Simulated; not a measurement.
# FeClO: the cost of one run

Method: DFT PBE+U (U_eff = 4 eV on Fe 3d), scalar-relativistic, plane waves, PAW.

The COD entry's cell or inner coordinates are ideal or old and differ from later refinements, so a difference from it is no clean test against experiment.

The runs add the D3(BJ) dispersion term to the functional named.

## (1) The structure to begin with

It takes space group Pmmn (No. 59, orthorhombic). Conventional cell: a = 3.312 Å, b = 3.889 Å, c = 8.046 Å, α = 90.00°, β = 90.00°, γ = 90.00°. Fe (site symmetry mm2) is surrounded by 4 O at 2.01 to 2.10 Å and 2 Cl at 2.40 Å. Cl (site symmetry mm2) is surrounded by 2 Fe at 2.40 Å. O (site symmetry mm2) has 4 Fe at 2.01 to 2.10 Å as nearest neighbours.

As a file:

```cif
data_structure
_symmetry_space_group_name_H-M 'P 1'
_symmetry_Int_Tables_number 1
_cell_length_a 3.3120
_cell_length_b 3.8888
_cell_length_c 8.0457
_cell_angle_alpha 90.000
_cell_angle_beta 90.000
_cell_angle_gamma 90.000
_cell_volume 103.63
loop_
_atom_site_label
_atom_site_type_symbol
_atom_site_fract_x
_atom_site_fract_y
_atom_site_fract_z
_atom_site_occupancy
Fe1 Fe 0.00000 0.50000 0.11266 1
Fe2 Fe 0.50000 0.00000 0.88734 1
Cl1 Cl 0.50000 0.50000 0.32773 1
Cl2 Cl 0.00000 0.00000 0.67227 1
O1 O 0.50000 0.50000 0.95262 1
O2 O 0.00000 0.00000 0.04738 1
```

This cell comes from an earlier session at PBE+U (U_eff = 4 eV on Fe 3d): 17.271 Å³/atom at -0.05 GPa, on a 6×6×4 mesh.

## (2) Coarse mesh, to find the state of the open shells

input.yaml

```yaml
crystal:
  lattice:
    - [3.3119755936, 0.0, 0.0]
    - [0.0, 3.8888253963, 0.0]
    - [0.0, 0.0, 8.0456581938]
  atoms:
    - { symbol: Fe, position: [0.0, 0.5, 0.1126617179], spin: 5.0 }
    - { symbol: Fe, position: [0.5, 0.0, 0.8873382821], spin: -5.0 }
    - { symbol: Cl, position: [0.5, 0.5, 0.3277280361] }
    - { symbol: Cl, position: [0.0, 0.0, 0.6722719639] }
    - { symbol: O, position: [0.5, 0.5, 0.9526209106] }
    - { symbol: O, position: [0.0, 0.0, 0.0473790894] }
basis:
  ecutwfc: 420
  ecutrho_ratio: 4
kpoints:
  mp_grid: { grid: [4, 4, 2] }
hamiltonian:
  xc: pbe
  hubbard: { sites: [{ species: Fe, l: d, u_eff: 4.0 }] }
  dispersion: d3bj
scf:
  occupations: { method: gaussian, width: 0.05 }
output:
  forces: true
  stress: true
  eigenvalues: true
  populations: true
  hubbard: { sites: [{ species: Fe, l: d }] }
magnetization:
  spin_polarized: true
```

Started as:

```bash
dft run input.yaml --threads 4 --pin off --max-ram 10240MiB --backend cpu --events-out ev --progress --plain --runs-dir out
```

Q: Estimate wall time and peak memory on 4 threads of AMD EPYC 9R45 (Zen 5), shared host.

About 2.5 s, with a peak of 0.56 GiB.
